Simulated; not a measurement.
**AlHgF5: one candidate structure**

Aim: relax AlHgF5 from this start, ZnPd5Se type (P4/mmm, No. 123), and see where it ends.

Method: DFT PBE, scalar-relativistic, plane waves, PAW.

### 1 The structure to begin with

The structure is tetragonal, space group P4/mmm (No. 123). The conventional cell has a = 3.731 Å, b = 3.731 Å, c = 6.553 Å, α = 90.00°, β = 90.00°, γ = 90.00°. Al (site symmetry 4/mmm) is surrounded by 12 F at 2.59 to 2.64 Å. Around Hg (site symmetry 4/mmm) lie 8 F at 2.38 Å. F (site symmetry 4/mmm) is surrounded by 8 F at 2.59 Å and 4 Al at 2.64 Å.

Coordinates:

```cif
data_structure
_symmetry_space_group_name_H-M 'P4/mmm'
_symmetry_Int_Tables_number 123
_cell_length_a 3.7310
_cell_length_b 3.7310
_cell_length_c 6.5530
_cell_angle_alpha 90.000
_cell_angle_beta 90.000
_cell_angle_gamma 90.000
_cell_volume 91.22
loop_
_atom_site_label
_atom_site_type_symbol
_atom_site_symmetry_multiplicity
_atom_site_Wyckoff_symbol
_atom_site_fract_x
_atom_site_fract_y
_atom_site_fract_z
_atom_site_occupancy
Al1 Al 1 c 0.50000 0.50000 0.00000 1
Hg1 Hg 1 b 0.00000 0.00000 0.50000 1
F1 F 4 i 0.50000 0.00000 0.72620 1
F2 F 1 a 0.00000 0.00000 0.00000 1
```

This is candidate A: ZnPd5Se type (P4/mmm, No. 123).

### 2 A first look at the start (candidate A)

input.yaml

```yaml
crystal:
  lattice:
    - [3.7310043381, 0.0, 0.0]
    - [0.0, 3.7310043381, 0.0]
    - [0.0, 0.0, 6.5529555359]
  atoms:
    - { symbol: Al, position: [0.5, 0.5, 0.0] }
    - { symbol: Hg, position: [0.0, 0.0, 0.5] }
    - { symbol: F, position: [0.5, 0.0, 0.7262] }
    - { symbol: F, position: [0.0, 0.5, 0.7262] }
    - { symbol: F, position: [0.5, 0.0, 0.2738] }
    - { symbol: F, position: [0.0, 0.5, 0.2738] }
    - { symbol: F, position: [0.0, 0.0, 0.0] }
basis:
  ecutwfc: 420
kpoints:
  mp_grid: { grid: [6, 6, 4] }
hamiltonian:
  xc: pbe
scf:
  occupations: { method: gaussian, width: 0.1 }
  lower_state_search: "off"
output:
  forces: true
  stress: true
  eigenvalues: true
```

The run is started by

```console
dft run input.yaml --threads 1 --pin off --max-ram 2560MiB --backend cpu --events-out ev --progress --plain --runs-dir out
```

Standard output (excerpt; [...] marks lines left out):

```text
[...]
SCF converged after 8 iterations
Free energy (F): -18389.321142 eV
[...]
E sigma→0 (E₀):  -18389.320044 eV
Entropy (-TS):   -0.002195 eV (-0.314 meV/atom)
Fermi energy:    4.768064 eV
[...]
--- Forces (eV/Å), atoms counted from 1 ---
  atom   1  Al     0.00000000    -0.00000000     0.00000000
  atom   2  Hg    -0.00000000     0.00000000     0.00000000
  atom   3  F      0.00000000     0.00000000     1.21435114
  atom   4  F      0.00000000     0.00000000     1.21435114
  atom   5  F      0.00000000     0.00000000    -1.21435114
  atom   6  F      0.00000000     0.00000000    -1.21435114
  atom   7  F     -0.00000000    -0.00000000     0.00000000
[...]
--- Stress (GPa, compression-positive) ---
       -7.961008       0.000000       0.000000
        0.000000      -7.961008       0.000000
        0.000000       0.000000     -15.332020
  P = ⅓ Tr σ = -10.4180 GPa (-104.180 kbar)
--- Band table (eV; the first three rows and the last of 30) ---
[...]
```

Wall time 1.6 s (1 thread of AMD EPYC 9R45 (Zen 5), shared host); peak memory 0.43 GiB.

From the probe: pressure -10.4 GPa, largest force 1.21 eV/Å, gap on this mesh none (metal). With stress or forces this large, a rough relaxation on a coarse mesh goes ahead of the careful one.

### 3 Rough relaxation on the coarse mesh (candidate A)

Changes to input.yaml since step 2:

```diff
@@ -26 +26,6 @@
   eigenvalues: true
+relax:
+  adjacent_minimum: "off"
+  f_tol: 0.04
+  max_steps: 70
+  cell: { stress_tol: 0.4 }
```

The run is started by

```console
dft run input.yaml --threads 1 --pin off --max-ram 2560MiB --backend cpu --events-out ev --progress --plain --runs-dir out
```

Standard output:

```text
Warning: RAYON_NUM_THREADS=1 ignored (pool sized by the plan → 1); use --threads N
Engine: dft, x86_64-unknown-linux-gnu
Pseudopotentials: kind: paw
Pseudopotential: Al, paw, valence charge 3, recommended cutoff 420 eV (normal), Al.paw
Pseudopotential: Hg, paw, valence charge 20, recommended cutoff 420 eV (normal), Hg.paw
Pseudopotential: F, paw, valence charge 7, recommended cutoff 420 eV (normal), F.paw
Functional definition: PBE
  parameter kappa = 0.804
  parameter beta = 0.06672455060314922
  exchange = pbe_x(kappa = kappa, mu = beta*pi^2/3)
  correlation = pbe_c(beta = beta)
Crystal: 7 atoms, lattice volume = 91.220 Å³
Basis set: ecut = 420 eV, 1773 PW (Γ), exchange–correlation on 50×50×90 points (8 copies of the dense FFT grid, shifted against one another)
Bands: 36, of which v1, the nominal top of the filled ones, is band 29 counted from 1 (28 counted from 0)
Symmetry: 16 space group operations
Space group: P4/mmm (ITA 123), of the structure as read, at distance tolerance 4.5e-5 Å
k-points: 30 of 144
Non-local potential: Al, projectors of the file, l = 0: 2, l = 1: 2, l = 2: 1
Non-local potential: Hg, projectors of the file, l = 0: 3, l = 1: 2, l = 2: 2, l = 3: 1
Non-local potential: F, projectors of the file, l = 0: 2, l = 1: 2, l = 2: 1
PAW form: soft (Blöchl's): semilocal exchange-correlation on the pseudo side does not see the compensation charge
PAW one-centre angular grid: Al, 110 points (default); XC on 64 Gauss nodes
PAW one-centre angular grid: Hg, 590 points (default); XC on 64 Gauss nodes
PAW one-centre angular grid: F, 110 points (default); XC on 64 Gauss nodes
Initial density: superposition of atomic densities (neutral atoms: chi_scale 0, normalization atom), corrected by the library's trained network
Initial wavefunctions: pseudopotential atomic-orbital guess
Functional: x = pbe(κ = 0.804, μ = 0.2195149727645171), c = pbe(β = 0.06672455060314922)
SCF iter   1: F=—  HF=-18389.321197 eV  |F-HF|=—  |Δ(HF+E_count)|=         —  Δρ=4.33e-3  dr2=1.41e-2  ethr=1.77e-3  ⟨swp⟩=5.9  Hψ=4185  notcnv=0  defer=16
preconditioner: auto → Resta (q_TF=auto, 2.530 Å⁻¹)  ε∞=5.4  [insulator: Δε(μ)=0.336 eV  Ē_g=13.091 eV  σ=0.100 eV  W_gap=0.90  n_scr=20 (ndim 8)  ℏωp=27.5 eV  f_vac=0.050  D(μ)=0.42/eV (n_scr^D=0)  ε∞_Penn≈5.4]
SCF iter   2: F=—  HF=-18389.321378 eV  |F-HF|=—  |Δ(HF+E_count)|=   1.81e-4  Δρ=2.53e-3  dr2=3.57e-3  ethr=2.44e-5  ⟨swp⟩=2.0  Hψ=1872  notcnv=0  defer=28
SCF iter   3: F=—  HF=-18389.321252 eV  |F-HF|=—  |Δ(HF+E_count)|=   1.26e-4  Δρ=1.25e-3  dr2=1.58e-3  ethr=6.15e-6  ⟨swp⟩=2.0  Hψ=1629  notcnv=0  defer=28
SCF iter   4: F=—  HF=-18389.321093 eV  |F-HF|=—  |Δ(HF+E_count)|=   1.59e-4  Δρ=3.91e-4  dr2=1.42e-4  ethr=2.72e-6  ⟨swp⟩=2.3  Hψ=1557  notcnv=0  defer=28
SCF iter   5: F=—  HF=-18389.321065 eV  |F-HF|=—  |Δ(HF+E_count)|=   2.83e-5  Δρ=1.75e-4  dr2=2.41e-5  ethr=2.44e-7  ⟨swp⟩=2.7  Hψ=1805  notcnv=0  defer=28
SCF iter   6: F=—  HF=-18389.321141 eV  |F-HF|=—  |Δ(HF+E_count)|=   7.60e-5  Δρ=4.66e-5  dr2=1.83e-6  ethr=4.16e-8  ⟨swp⟩=2.5  Hψ=1698  notcnv=0  defer=28
SCF iter   7: F=—  HF=-18389.321142 eV  |F-HF|=—  |Δ(HF+E_count)|=   9.75e-7  Δρ=1.06e-5  dr2=1.40e-7  ethr=3.16e-9  ⟨swp⟩=2.1  Hψ=1561  notcnv=0  defer=28
SCF iter   8: F=-18389.321142 eV  HF=-18389.321142 eV  |F-HF|=4.14e-9  |Δ(HF+E_count)|=   9.95e-8  Δρ=2.42e-6  dr2=9.30e-9  ethr=1.72e-10  ⟨swp⟩=8.7  Hψ=4240  notcnv=0
SCF 1 converged in 8 iterations: F = -18389.321142 eV  dr2 = 9.30e-9
relax step   1: F+E_penalty+E_count = -18389.32114177 eV  Δ(F+E_penalty+E_count) = +0.000e0 eV  max|allowed force component| = 1.214e0 eV/Å  Δτ_max = 0.0000 Å  P = -10.418 GPa  Ω = 91.220 Å³  (8 SCF iters, dr2 threshold 1.00e-7 eV, accepted)
Crystal: 7 atoms, lattice volume = 83.261 Å³
Basis set: ecut = 420 eV, 1597 PW (Γ), exchange–correlation on 50×50×90 points (8 copies of the dense FFT grid, shifted against one another)
Initial density: handed on by an earlier stage of this run
Initial wavefunctions: those handed on with the density
iter 1 solved again at ethr=4.74e-4 eV; its pass at ethr=3.10e-3 eV (dr2=2.75e-1 eV) is discarded
SCF iter   1: F=—  HF=-18390.423655 eV  |F-HF|=—  |Δ(HF+E_count)|=         —  Δρ=1.91e-2  dr2=2.73e-1  ethr=4.74e-4  ⟨swp⟩=1.7  Hψ=5043  notcnv=0
preconditioner: auto → Resta (q_TF=auto, 2.569 Å⁻¹)  ε∞=5.2  [insulator: Δε(μ)=0.767 eV  Ē_g=13.968 eV  σ=0.100 eV  W_gap=0.89  n_scr=20 (ndim 8)  ℏωp=28.8 eV  f_vac=0.049  D(μ)=0.44/eV (n_scr^D=0)  ε∞_Penn≈5.2]
SCF iter   2: F=—  HF=-18390.361954 eV  |F-HF|=—  |Δ(HF+E_count)|=   6.17e-2  Δρ=9.73e-3  dr2=7.06e-2  ethr=4.71e-4  ⟨swp⟩=2.5  Hψ=1765  notcnv=0
SCF iter   3: F=—  HF=-18390.348155 eV  |F-HF|=—  |Δ(HF+E_count)|=   1.38e-2  Δρ=6.24e-3  dr2=2.27e-2  ethr=1.22e-4  ⟨swp⟩=2.7  Hψ=1959  notcnv=0  defer=15
SCF iter   4: F=—  HF=-18390.343215 eV  |F-HF|=—  |Δ(HF+E_count)|=   4.94e-3  Δρ=1.28e-3  dr2=9.21e-4  ethr=3.92e-5  ⟨swp⟩=2.0  Hψ=1696  notcnv=0  defer=15
SCF iter   5: F=—  HF=-18390.343231 eV  |F-HF|=—  |Δ(HF+E_count)|=   1.65e-5  Δρ=5.29e-4  dr2=1.98e-4  ethr=1.59e-6  ⟨swp⟩=2.8  Hψ=1812  notcnv=0  defer=15
SCF iter   6: F=—  HF=-18390.343274 eV  |F-HF|=—  |Δ(HF+E_count)|=   4.30e-5  Δρ=1.68e-4  dr2=2.60e-5  ethr=3.42e-7  ⟨swp⟩=2.1  Hψ=1585  notcnv=0  defer=16
SCF iter   7: F=—  HF=-18390.343291 eV  |F-HF|=—  |Δ(HF+E_count)|=   1.74e-5  Δρ=4.24e-5  dr2=2.17e-6  ethr=4.49e-8  ⟨swp⟩=2.0  Hψ=1405  notcnv=0  defer=16
SCF iter   8: F=-18390.343294 eV  HF=-18390.343294 eV  |F-HF|=1.50e-7  |Δ(HF+E_count)|=   2.37e-6  Δρ=9.48e-6  dr2=8.88e-8  ethr=1.21e-9  ⟨swp⟩=8.8  Hψ=4612  notcnv=0
SCF 2 converged in 8 iterations: F = -18390.343294 eV  dr2 = 8.88e-8
relax step   2: F+E_penalty+E_count = -18390.34329402 eV  Δ(F+E_penalty+E_count) = -1.022e0 eV  max|allowed force component| = 6.898e-1 eV/Å  Δτ_max = 0.1317 Å  P = -5.680 GPa  Ω = 83.261 Å³  energy of the carried Pulay correction = +3.685e-2 eV  (8 SCF iters, dr2 threshold 7.00e-7 eV, accepted)
Crystal: 7 atoms, lattice volume = 75.705 Å³
Basis set: ecut = 420 eV, 1487 PW (Γ), exchange–correlation on 50×50×90 points (8 copies of the dense FFT grid, shifted against one another)
iter 1 solved again at ethr=5.15e-4 eV; its pass at ethr=3.10e-3 eV (dr2=2.99e-1 eV) is discarded
SCF iter   1: F=—  HF=-18390.670536 eV  |F-HF|=—  |Δ(HF+E_count)|=         —  Δρ=2.11e-2  dr2=2.96e-1  ethr=5.15e-4  ⟨swp⟩=1.7  Hψ=5090  notcnv=0
preconditioner: auto → Resta (q_TF=auto, 2.610 Å⁻¹)  ε∞=5.1  [insulator: Δε(μ)=0.680 eV  Ē_g=14.931 eV  σ=0.100 eV  W_gap=0.91  n_scr=20 (ndim 8)  ℏωp=30.2 eV  f_vac=0.051  D(μ)=0.41/eV (n_scr^D=0)  ε∞_Penn≈5.1]
SCF iter   2: F=—  HF=-18390.602720 eV  |F-HF|=—  |Δ(HF+E_count)|=   6.78e-2  Δρ=1.06e-2  dr2=7.32e-2  ethr=5.10e-4  ⟨swp⟩=2.6  Hψ=1794  notcnv=0
SCF iter   3: F=—  HF=-18390.587776 eV  |F-HF|=—  |Δ(HF+E_count)|=   1.49e-2  Δρ=6.03e-3  dr2=1.92e-2  ethr=1.26e-4  ⟨swp⟩=2.7  Hψ=1933  notcnv=0  defer=24
SCF iter   4: F=—  HF=-18390.583578 eV  |F-HF|=—  |Δ(HF+E_count)|=   4.20e-3  Δρ=1.36e-3  dr2=9.28e-4  ethr=3.31e-5  ⟨swp⟩=2.0  Hψ=1667  notcnv=0  defer=24
SCF iter   5: F=—  HF=-18390.583678 eV  |F-HF|=—  |Δ(HF+E_count)|=   1.01e-4  Δρ=5.59e-4  dr2=2.11e-4  ethr=1.60e-6  ⟨swp⟩=2.4  Hψ=1673  notcnv=0  defer=24
SCF iter   6: F=—  HF=-18390.583707 eV  |F-HF|=—  |Δ(HF+E_count)|=   2.83e-5  Δρ=1.76e-4  dr2=2.47e-5  ethr=3.63e-7  ⟨swp⟩=2.1  Hψ=1593  notcnv=0  defer=24
SCF iter   7: F=—  HF=-18390.583727 eV  |F-HF|=—  |Δ(HF+E_count)|=   2.01e-5  Δρ=4.46e-5  dr2=1.71e-6  ethr=4.26e-8  ⟨swp⟩=2.0  Hψ=1442  notcnv=0  defer=24
SCF iter   8: F=-18390.583729 eV  HF=-18390.583729 eV  |F-HF|=1.45e-7  |Δ(HF+E_count)|=   2.17e-6  Δρ=9.49e-6  dr2=7.46e-8  ethr=1.21e-9  ⟨swp⟩=8.5  Hψ=4699  notcnv=0
SCF 3 converged in 8 iterations: F = -18390.583729 eV  dr2 = 7.46e-8
relax step   3: F+E_penalty+E_count = -18390.58372918 eV  Δ(F+E_penalty+E_count) = -2.404e-1 eV  max|allowed force component| = 2.897e-1 eV/Å  Δτ_max = 0.1408 Å  P = +4.577 GPa  Ω = 75.705 Å³  energy of the carried Pulay correction = +7.511e-2 eV  (8 SCF iters, dr2 threshold 7.00e-7 eV, accepted)
[... 12 lines left out ...]
relax step   4: F+E_penalty+E_count = -18390.61704909 eV  Δ(F+E_penalty+E_count) = -3.332e-2 eV  max|allowed force component| = 2.558e-3 eV/Å  Δτ_max = 0.0355 Å  P = -1.135 GPa  Ω = 79.304 Å³  energy of the carried Pulay correction = +5.646e-2 eV  (7 SCF iters, dr2 threshold 7.00e-7 eV, accepted)
[... 10 lines left out ...]
relax step   5: F+E_penalty+E_count = -18390.62516561 eV  Δ(F+E_penalty+E_count) = -8.117e-3 eV  max|allowed force component| = 9.062e-3 eV/Å  Δτ_max = 0.0013 Å  P = -0.023 GPa  Ω = 78.488 Å³  energy of the carried Pulay correction = +6.062e-2 eV  (5 SCF iters, dr2 threshold 7.00e-7 eV, accepted)
[... 11 lines left out ...]
relax step   6: F+E_penalty+E_count = -18390.60223705 eV  Δ(F+E_penalty+E_count) = +2.293e-2 eV  max|allowed force component| = 1.092e-2 eV/Å  Δτ_max = 0.0000 Å  P = -0.748 GPa  Ω = 78.488 Å³  stress off target by 7.74e-1 GPa  SCF on the basis re-selected at this cell (its energy is not comparable with the rows above)  (6 SCF iters)
[... 11 lines left out ...]
relax step   7: F+E_penalty+E_count = -18390.60580266 eV  Δ(F+E_penalty+E_count) = -3.566e-3 eV  max|allowed force component| = 1.661e-5 eV/Å  Δτ_max = 0.0016 Å  P = +0.021 GPa  Ω = 78.001 Å³  energy of the carried Pulay correction = +2.431e-3 eV  (5 SCF iters, dr2 threshold 7.00e-7 eV, accepted)
iter 1 solved again at ethr=6.77e-8 eV; its pass at ethr=3.10e-3 eV (dr2=3.92e-5 eV) is discarded
SCF iter   1: F=—  HF=-18390.603731 eV  |F-HF|=—  |Δ(HF+E_count)|=         —  Δρ=7.88e-5  dr2=9.57e-7  ethr=6.77e-8  ⟨swp⟩=3.2  Hψ=6883  notcnv=0
preconditioner: auto → Resta (q_TF=auto, 2.597 Å⁻¹)  ε∞=5.2  [insulator: Δε(μ)=0.685 eV  Ē_g=14.569 eV  σ=0.100 eV  W_gap=0.90  n_scr=20 (ndim 8)  ℏωp=29.7 eV  f_vac=0.056  D(μ)=0.42/eV (n_scr^D=0)  ε∞_Penn≈5.2]
SCF iter   2: F=—  HF=-18390.603525 eV  |F-HF|=—  |Δ(HF+E_count)|=   2.07e-4  Δρ=3.69e-5  dr2=3.13e-7  ethr=1.65e-9  ⟨swp⟩=2.0  Hψ=1831  notcnv=0
SCF iter   3: F=—  HF=-18390.603525 eV  |F-HF|=—  |Δ(HF+E_count)|=   1.64e-7  Δρ=1.65e-5  dr2=7.88e-8  ethr=5.41e-10  ⟨swp⟩=2.0  Hψ=1189  notcnv=0
SCF iter   4: F=—  HF=-18390.603525 eV  |F-HF|=—  |Δ(HF+E_count)|=   5.77e-8  Δρ=5.86e-6  dr2=2.13e-8  ethr=1.36e-10  ⟨swp⟩=2.0  Hψ=1711  notcnv=0
SCF iter   5: F=-18390.603525 eV  HF=-18390.603525 eV  |F-HF|=4.89e-9  |Δ(HF+E_count)|=   1.68e-9  Δρ=1.94e-6  dr2=3.77e-9  ethr=7.72e-12  ⟨swp⟩=3.1  Hψ=3983  notcnv=0
SCF 8 converged in 5 iterations: F = -18390.603525 eV  dr2 = 3.77e-9
relax step   8: F+E_penalty+E_count = -18390.60352486 eV  Δ(F+E_penalty+E_count) = +2.278e-3 eV  max|allowed force component| = 1.252e-4 eV/Å  Δτ_max = 0.0000 Å  P = -0.026 GPa  Ω = 78.001 Å³  stress off target by 2.74e-2 GPa  SCF on the basis re-selected at this cell (its energy is not comparable with the rows above)  (5 SCF iters)
basis re-selected at this cell: Δ(F+E_penalty+E_count) = +2.278e-3 eV, ΔP = -0.047 GPa vs the last step (what re-selecting the basis moved, of the pressure what is left beyond the Pulay correction that the steps carried, after the strain that the cell walked since its last selection, with what the two solves' SCF thresholds leave and, on support functions, any second-order correction that the steps lacked; it is no measure of the basis error at this ecutwfc). This SCF's stress stands 2.74e-2 GPa from its target on what of the cell is left free (relax.cell.stress_tol is 4.00e-1 GPa) and its largest allowed force component is 1.25e-4 eV/Å (relax.f_tol is 4.00e-2 eV/Å): within both
SCF converged after 5 iterations
Free energy (F): -18390.603525 eV
Harris-Foulkes:  -18390.603525 eV  (|F-HF|=4.89e-9)
Internal energy: -18390.601433 eV  (E = F + TS)
E sigma→0 (E₀):  -18390.602479 eV
Entropy (-TS):   -0.002092 eV (-0.299 meV/atom)
Fermi energy:    7.738617 eV
--- Per-component energies (eV) ---
  E_band       = -517.578761
  E_kinetic    = 1656.162402
  E_local      = -5612.370582  (includes V_loc(G=0)·N_el)
  E_nonlocal   = 450.973551
  E_hartree    = 2279.111005
  E_xc         = -655.774981
  E_vxc        = -798.753269  (∫ρ·V_xc dr)
  E_paw        = -11412.461833  (= ΣΔE_a)
  E_vpaw       = -771.822370  (= ΣTr[D̂ρ^β])
  E_aug_tail   = 0.011521  (compensation charges beyond the density's cutoff)
  E_ewald      = -5096.252516
  E_smearing   = -0.002092  (= −TS)
  E_closure    = -0.000000  (closes the sum)
  Σ components = -18390.603525   (vs F -18390.603525, Δ=0.00e0)
--- Forces (eV/Å), atoms counted from 1 ---
  atom   1  Al     0.00000000     0.00000000     0.00000000
  atom   2  Hg     0.00000000     0.00000000     0.00000000
  atom   3  F      0.00000000     0.00000000     0.00012518
  atom   4  F      0.00000000     0.00000000     0.00012518
  atom   5  F      0.00000000     0.00000000    -0.00012518
  atom   6  F      0.00000000     0.00000000    -0.00012518
  atom   7  F      0.00000000     0.00000000     0.00000000
  max |Σ_I F_I| component: 1.23e-30 eV/Å
--- Stress (GPa, compression-positive) ---
       -0.027443       0.000000       0.000000
        0.000000      -0.027443       0.000000
        0.000000       0.000000      -0.023919
  P = ⅓ Tr σ = -0.0263 GPa (-0.263 kbar)
--- Band table (eV; the first three rows and the last of 30) ---
  k-point 0: bands = ["-105.0211", "-53.5802", "-53.5802", "-53.5169", "-15.5214", "-14.9830", "-14.2015", "-14.0216", "-12.1390", "0.9192", "1.4641", "1.4916", "1.4916", "2.2060", "2.2060", "2.9825", "3.0300", "3.5642", "4.2245", "4.2245", "4.6952", "4.8218", "4.8218", "5.1524", "6.0583", "6.0583", "6.6871", "6.7179", "6.7179", "7.4050", "11.3000", "13.9731", "17.2174", "17.2174", "18.3642", "19.0847"]
  k-point 1: bands = ["-105.0211", "-53.5802", "-53.5802", "-53.5170", "-15.4768", "-15.0380", "-14.1775", "-14.0468", "-12.1291", "1.1398", "1.3163", "1.3163", "1.5680", "2.5571", "2.5571", "2.7023", "3.0301", "3.4439", "4.0723", "4.0723", "4.1955", "4.9035", "4.9035", "5.5491", "5.6239", "5.6239", "6.3266", "7.0515", "7.0515", "8.3343", "10.8026", "14.2132", "17.3661", "17.3661", "18.3337", "18.9551"]
  k-point 2: bands = ["-105.0211", "-53.5802", "-53.5802", "-53.5169", "-15.4175", "-15.1076", "-14.1340", "-14.0917", "-12.1193", "1.2017", "1.2017", "1.4950", "1.6889", "2.2940", "2.9338", "2.9338", "3.0301", "3.3069", "3.8303", "3.8303", "3.8641", "5.1347", "5.1347", "5.1741", "5.1741", "5.7613", "6.2412", "7.2534", "7.2534", "9.4636", "9.8689", "14.4702", "17.5532", "17.5532", "17.8171", "18.9340"]
  k-point 29: bands = ["-105.0210", "-53.5837", "-53.5837", "-53.5162", "-14.6442", "-14.6442", "-14.5158", "-14.5158", "-12.4565", "0.8234", "0.9501", "1.0711", "1.5917", "1.5917", "2.7784", "2.8389", "3.4206", "3.6203", "3.6203", "3.6761", "3.9882", "3.9882", "5.1944", "5.2881", "5.5403", "6.1398", "7.1018", "7.1018", "7.3409", "10.8340", "11.5283", "15.8858", "15.8858", "16.6044", "16.6044", "17.0869"]
--- Relaxed structure (6 steps of the walk, 6 accepted, 2 SCFs on fresh bases) ---
  F+E_penalty+E_count = -18390.60352486 eV   max|allowed force component| = 1.252e-4 eV/Å   (the final SCF, on the basis selected at the relaxed cell)
  cell:  # Å, volume = 78.0015 Å³
    - [3.617811384006115, 3.831021344327082e-33, 0.0]
    - [3.831021344327082e-33, 3.617811384006115, 0.0]
    - [0.0, 0.0, 5.959514982118374]
  atoms:
    - { symbol: Al, position: [0.5, 0.5, 4.7272112191896296e-21] }
    - { symbol: Hg, position: [2.5540473513815333e-34, 1.8104311287918494e-35, 0.5] }
    - { symbol: F, position: [0.5, -1.2530430247008607e-36, 0.7624158951024977] }
    - { symbol: F, position: [-5.39096556489094e-35, 0.5, 0.7624158951024977] }
    - { symbol: F, position: [0.5, -2.462877669239502e-36, 0.23758410489750256] }
    - { symbol: F, position: [-5.360719698777463e-35, 0.5, 0.23758410489750256] }
    - { symbol: F, position: [-6.036210708644902e-35, -1.2530430247008028e-36, 4.7272112191896296e-21] }
```

It took 14 s on 1 thread of AMD EPYC 9R45 (Zen 5), shared host; peak memory 0.46 GiB.

Step by step:

```
step  E - E(step 1) (eV/cell)  largest force component (eV/Å)  pressure (GPa)  volume (Å³)
   1                   0.0000                          1.2144          -10.42        91.22
   2                  -1.0222                          0.6898           -5.68        83.26
   3                  -1.2626                          0.2897            4.58        75.70
   4                  -1.2959                          0.0026           -1.13        79.30
   5                  -1.3040                          0.0091           -0.02        78.49
   6                  -1.2811                          0.0109           -0.75        78.49
   7                  -1.2847                          0.0000            0.02        78.00
   8                  -1.2824                          0.0001           -0.03        78.00
```

Step 1 is the start. Steps 6, 8 each repeat the geometry before them on a plane-wave basis chosen anew, so the energy can jump there without any move.

|  | before | after | change |
| --- | --- | --- | --- |
| a (Å) | 3.731 | 3.618 | -3.0 % |
| b (Å) | 3.731 | 3.618 | -3.0 % |
| c (Å) | 6.553 | 5.960 | -9.1 % |
| volume (Å³/atom) | 13.03 | 11.14 | -14.5 % |
| shortest distance (Å) | 2.383 | 2.297 | -3.6 % |
| space group (0.01 Å) | P4/mmm | P4/mmm | same |

The run keeps the 16 symmetry operations of the start, so it could not have lowered the symmetry.

[end of part 1 of 2]
